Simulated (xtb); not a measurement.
**doublet [SbF3]− at 3 levels**

We compute a comparison of 3 runs (GFN0-xTB, GFN1-xTB, GFN2-xTB) of doublet [SbF3]−. 

The results are computed with xtb 6.7.1.

6 further runs of the same task are left out: 6 set aside as unsound or not needed.

### 1 Starting point

[SbF3]− has 4 atoms, charge -1, and is taken as a doublet. SMILES of the parent species: `[F][Sb]([F])[F]`. The shape comes from GFN2-xTB, which is rough for such elements, and wasn't checked as a minimum. That shape belongs to the parent species and isn't relaxed for this state.

Bond lengths: Sb1–F2 1.950 Å, Sb1–F3 1.950 Å, Sb1–F4 1.951 Å. Angles: F2–Sb1–F3 88.2°, F2–Sb1–F4 88.1°, F3–Sb1–F4 88.0°.

### 2 Energy and gradient at GFN0-xTB (run 1)

File input.xyz:

```xyz
4
SbF3
Sb    -0.00427000     0.00558000     0.87211000
F      1.56830000    -0.02905000    -0.28023000
F     -0.75898000     1.36626000    -0.30407000
F     -0.80505000    -1.34280000    -0.28781000
```

Started as:

```sh
$ xtb input.xyz --grad --gfn0 --json -c -1 -u 1 > xtb.out
```

The program printed:

```text
* xtb version 6.7.1
[...]
          :  # basis functions                  22          :
[...]
          :  # electrons                        27          :
[...]
 Zeroth order Hamiltonian       ...        0 min,  0.000 sec ( 14.526%)
[...]
         ::                     SUMMARY                     ::
         :::::::::::::::::::::::::::::::::::::::::::::::::::::
         :: total energy             -15.592372697512 Eh    ::
         :: gradient norm              0.093935976215 Eh/a0 ::
         :: HOMO-LUMO gap              0.008073337078 eV    ::
         ::.................................................::
         :: H0 energy                -14.391592062884 Eh    ::
         :: repulsion energy           0.009718155149 Eh    ::
         :: electrostat energy        -1.209691112975 Eh    ::
         :: -> Gsolv                   0.000000000000 Eh    ::
         ::    -> Gsasa                0.000000000000 Eh    ::
         ::    -> Gshift               0.000000000000 Eh    ::
         :: dispersion energy         -0.000807676803 Eh    ::
         :: short-range corr.          0.000000000000 Eh    ::
         :: add. restraining           0.000000000000 Eh    ::
         :: total charge              -1.000000000000 e     ::
         :::::::::::::::::::::::::::::::::::::::::::::::::::::
[...]
        14        0.5390           -0.2593136              -7.0563 (HOMO)
        15        0.4610           -0.2590169              -7.0482 (LUMO)
[...]
     #   Z          covCN         q      C6AA      α(0)
     1  51 Sb       2.155     0.093   442.332    40.642
     2   9 F        0.718    -0.365    13.138     4.176
     3   9 F        0.718    -0.364    13.136     4.176
     4   9 F        0.718    -0.364    13.136     4.176
[...]
     #   Z sym  total        # sym  WBO       # sym  WBO       # sym  WBO
 ---------------------------------------------------------------------------
     1  51 Sb   2.412 --     2 F    0.807     3 F    0.803     4 F    0.802
     2   9 F    0.840 --     1 Sb   0.807
     3   9 F    0.836 --     1 Sb   0.803
     4   9 F    0.835 --     1 Sb   0.802
 ---------------------------------------------------------------------------
[...]
          | TOTAL ENERGY              -15.592372697512 Eh   |
          | GRADIENT NORM               0.093935976215 Eh/α |
          | HOMO-LUMO GAP               0.008073337078 eV   |
           -------------------------------------------------
[...]
```

Standard error:

```text
normal termination of xtb
```

Wall time 0.03 s (1 thread of Intel Xeon Platinum 8559C (Emerald Rapids), shared host).

### 3 Energy and gradient at GFN1-xTB (run 2)

File .CHRG:

```
-1
```

File .UHF:

```
1
```

File input.xyz:

```xyz
4

Sb    -0.00427     0.00558     0.87211
F      1.56830    -0.02905    -0.28023
F     -0.75898     1.36626    -0.30407
F     -0.80505    -1.34280    -0.28781
```

Started as:

```sh
$ xtb input.xyz --gfn 1 --grad --parallel 1 > input.out 2> xtb.err
```

The program printed:

```text
* xtb version 6.7.1
[...]
          :  # basis functions                  22          :
[...]
          :  # electrons                        27          :
[...]
          :  Hamiltonian                  GFN1-xTB          :
[...]
          :  net charge                         -1          :
          :  unpaired electrons                  1          :
[...]
   *** convergence criteria satisfied after 8 iterations ***
[...]
         ::                     SUMMARY                     ::
         :::::::::::::::::::::::::::::::::::::::::::::::::::::
         :: total energy             -18.174121353132 Eh    ::
         :: gradient norm              0.136723202027 Eh/a0 ::
         :: HOMO-LUMO gap              0.008702535621 eV    ::
         ::.................................................::
         :: SCC energy               -18.177695299920 Eh    ::
         :: -> electrostatic           0.230848779541 Eh    ::
         :: repulsion energy           0.004303310402 Eh    ::
         :: dispersion energy         -0.000729363614 Eh    ::
         :: halogen bond corr.         0.000000000000 Eh    ::
         :: add. restraining           0.000000000000 Eh    ::
         :: total charge              -1.000000000000 e     ::
         :::::::::::::::::::::::::::::::::::::::::::::::::::::
[...]
        14        0.5420           -0.0003772              -0.0103 (HOMO)
        15        0.4580           -0.0000574              -0.0016 (LUMO)
[...]
     #   Z sym  total        # sym  WBO       # sym  WBO       # sym  WBO
 ---------------------------------------------------------------------------
     1  51 Sb   2.574 --     2 F    0.861     3 F    0.857     4 F    0.856
     2   9 F    0.911 --     1 Sb   0.861
     3   9 F    0.908 --     1 Sb   0.857
     4   9 F    0.907 --     1 Sb   0.856
 ---------------------------------------------------------------------------
[...]
          | TOTAL ENERGY              -18.174121353132 Eh   |
          | GRADIENT NORM               0.136723202027 Eh/α |
          | HOMO-LUMO GAP               0.008702535621 eV   |
           -------------------------------------------------
[...]
```

Standard error:

```text
normal termination of xtb
```

Run time: 0.03 s. Hardware: 1 thread of Intel Xeon Platinum 8559C (Emerald Rapids), shared host.

### 4 Energy and forces at GFN2-xTB (run 3)

File in.coord:

```
$coord angs
    -0.0042700     0.0055800     0.8721100  Sb
     1.5683000    -0.0290500    -0.2802300  F
    -0.7589800     1.3662600    -0.3040700  F
    -0.8050500    -1.3428000    -0.2878100  F
$end
```

Started as:

```sh
$ xtb --chrg -1 -u 1 --grad -P 1 -- in.coord | tee xtb.out
```

The program printed:

```text
* xtb version 6.7.1
[...]
          :  # basis functions                  22          :
[...]
          :  # electrons                        27          :
[...]
          :  Hamiltonian                  GFN2-xTB          :
[...]
          :  net charge                         -1          :
          :  unpaired electrons                  1          :
[...]
   *** convergence criteria satisfied after 14 iterations ***
[...]
         ::                     SUMMARY                     ::
         :::::::::::::::::::::::::::::::::::::::::::::::::::::
         :: total energy             -16.702592782289 Eh    ::
         :: gradient norm              0.149097426226 Eh/a0 ::
         :: HOMO-LUMO gap              0.014180527275 eV    ::
         ::.................................................::
         :: SCC energy               -16.706367071131 Eh    ::
         :: -> isotropic ES            0.201168512575 Eh    ::
         :: -> anisotropic ES         -0.007504511106 Eh    ::
         :: -> anisotropic XC         -0.003543322533 Eh    ::
         :: -> dispersion             -0.002030896603 Eh    ::
         :: repulsion energy           0.003774288842 Eh    ::
         :: add. restraining           0.000000000000 Eh    ::
         :: total charge              -1.000000000000 e     ::
         :::::::::::::::::::::::::::::::::::::::::::::::::::::
[...]
        14        0.5681           -0.0119454              -0.3251 (HOMO)
        15        0.4319           -0.0114243              -0.3109 (LUMO)
[...]
     #   Z          covCN         q      C6AA      α(0)
     1  51 Sb       2.155     0.252   397.796    38.946
     2   9 F        0.718    -0.418    13.762     4.381
     3   9 F        0.718    -0.417    13.747     4.378
     4   9 F        0.718    -0.417    13.743     4.378
[...]
molecular dipole:
                 x           y           z       tot (Debye)
 q only:       -0.009       0.006       1.102
   full:        0.027       0.009       0.635       1.616
molecular quadrupole (traceless):
[...]
          | TOTAL ENERGY              -16.702592782289 Eh   |
          | GRADIENT NORM               0.149097426226 Eh/α |
          | HOMO-LUMO GAP               0.014180527275 eV   |
           -------------------------------------------------
[...]
```

Standard error:

```text
normal termination of xtb
```

It took 0.035 s on 1 thread of Intel Xeon Platinum 8559C (Emerald Rapids), shared host.

### 5 All runs side by side

```tsv
run	level	energy (Eh)	HOMO energy (eV)	LUMO energy (eV)	dispersion energy (kJ/mol)	wall time
1	GFN0-xTB	-15.592373	-7.06	-7.05	-2.12	0.03 s
2	GFN1-xTB	-18.174121	-0.01	0.00	-1.91	0.03 s
3	GFN2-xTB	-16.702593	-0.33	-0.31	-5.33	0.035 s
```

### 6 Summary of results

```
                             quantity         value
                  run 3: total energy  -16.70259 Eh
   run 3: HOMO energy (partly filled)      -0.33 eV
                   run 3: LUMO energy      -0.31 eV
             run 3: dispersion energy  -5.33 kJ/mol
      run 3: largest force on an atom    6.029 eV/Å
run 3: mean polarisability (D4 model)    52.1 bohr³
```

Force-field and semi-empirical energies have zeros of their own, so their totals don't compare. All runs together took 0.095 s, the longest 0.035 s.
